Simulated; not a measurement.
# LaSb: how the settings move a single-point run

Question: which choices in the input matter for LaSb?

Method: reference: DFT, PBE, plane waves, PAW.

3 further runs of the same task are left out: 2 for a known fault of the program, 1 that didn't finish.

### Step 1. The structure to begin with

Symmetry: Fm-3m, No. 225, cubic system. The conventional cell has a = 6.563 Å, b = 6.563 Å, c = 6.563 Å, α = 90.00°, β = 90.00°, γ = 90.00°. Around La (site symmetry m-3m) lie 6 Sb at 3.28 Å. Sb (site symmetry m-3m) has 6 La at 3.28 Å as nearest neighbours.

Structure file:

```xyz
2
Lattice="0.0000 3.2814 3.2814 3.2814 0.0000 3.2814 3.2814 3.2814 0.0000" Properties=species:S:1:pos:R:3 pbc="T T T"
La    0.0000    0.0000    0.0000
Sb    3.2814    3.2814    3.2814
```

### Step 2. The reference run

The input, input.yaml:

```yaml
crystal:
  lattice:
    - [0.0, 3.2813904529, 3.2813904529]
    - [3.2813904529, 0.0, 3.2813904529]
    - [3.2813904529, 3.2813904529, 0.0]
  atoms:
    - { symbol: La, position: [0.0, 0.0, 0.0] }
    - { symbol: Sb, position: [0.5, 0.5, 0.5] }
kpoints:
  mp_grid: { grid: [4, 4, 4] }
hamiltonian:
  xc: pbe
scf:
  occupations: { method: fermi_dirac, width: 0.02 }
  n_extra_bands: 4
output:
  forces: true
  stress: true
  eigenvalues: true
```

Launch:

```bash
$ dft run input.yaml --threads 4 --pin off --max-ram 3686MiB --backend cpu --events-out ev --progress --plain --runs-dir out
```

### Step 3. Changing settings: xc lda

input.yaml, as its differences from that of step 2:

```diff
@@ -11,3 +11,3 @@
 hamiltonian:
-  xc: pbe
+  xc: lda
 scf:
```

### Step 4. Changed: xc pbesol

input.yaml, as its differences from that of step 2:

```diff
@@ -11,3 +11,3 @@
 hamiltonian:
-  xc: pbe
+  xc: pbesol
 scf:
```

### Step 5. Variant: exchange pbe, correlation pbe, coeff 0.1

input.yaml, as its differences from that of step 2:

```diff
@@ -11,3 +11,3 @@
 hamiltonian:
-  xc: pbe
+  xc: { exchange: pbe, correlation: pbe, exx: { coeff: 0.1 } }
 scf:
```

### Step 6. A run with other settings

input.yaml, as its differences from that of step 2:

```diff
@@ -11,3 +11,3 @@
 hamiltonian:
-  xc: pbe
+  xc: hiss
 scf:
```

### Step 8. Changing settings: exchange pbe, correlation pbe, coeff 0.3, omega 0.2078

input.yaml, as its differences from that of step 2:

```diff
@@ -11,3 +11,6 @@
 hamiltonian:
-  xc: pbe
+  xc:
+    exchange: pbe
+    correlation: pbe
+    exx: { coeff: 0.3, omega: 0.2078 }
 scf:
```

(Steps that only read results are left out.)

**Question.** What will these runs give? Wanted: for each run, ending; energy change; pressure; gap; force.

The runs gave:

```
                                                      run     ending   energy change  pressure (GPa)  gap (eV)  force (eV/Å)  cycles   time
                                                reference  converged               -            -0.3      0.00          0.00       8  1.8 s
                                                1: xc lda  converged  not comparable            -3.8      0.00          0.00       7  1.1 s
                                             2: xc pbesol  converged  not comparable            -2.5      0.00          0.00       7  1.3 s
              3: exchange pbe, correlation pbe, coeff 0.1  converged  not comparable            -0.5      0.00          0.00      14   43 s
                                               4: xc hiss    refused               -               -         -             -       -  6.1 s
5: exchange pbe, correlation pbe, coeff 0.3, omega 0.2078  converged  not comparable            -0.9      0.00          0.00      17   62 s
```

Residual by cycle in the longest SCF loop of each run; runs are numbered as in the table. The quantity is the density residual dr2, in eV.

```
cycle  reference    run 1   run 2    run 3    run 5
    1    0.00216  0.00838  0.0021   0.0213    0.078
    2    0.00154  0.00149  9.7e-4  0.00141  0.00383
    3     1.0e-4   8.4e-4  1.8e-4   2.1e-4  0.00165
    4     2.2e-4   1.7e-5  1.5e-5   2.8e-5   1.7e-4
    5     1.7e-5   2.0e-6  1.5e-5   5.2e-6   1.2e-4
    6     4.9e-7   1.4e-7  3.8e-7   1.4e-5   9.9e-5
    7     4.3e-7   1.7e-9  3.0e-8   2.9e-8   2.6e-6
    8     1.5e-8        -       -        -        -
```

**Reading.** Of the variants the dearest is «exchange pbe, correlation pbe, coeff 0.3, omega 0.2078» (62 s), the cheapest «xc lda» (1.1 s), on a shared host. 1 of the 5 altered inputs did not end normally.

Cost: 5 of the runs behind this (inputs of 2 atoms) needed 1.1 to 62 s of wall time each (median 1.8 s), on 4 threads (processor not recorded). Among them: PBE single point, 1.8 s. The program was a development build.
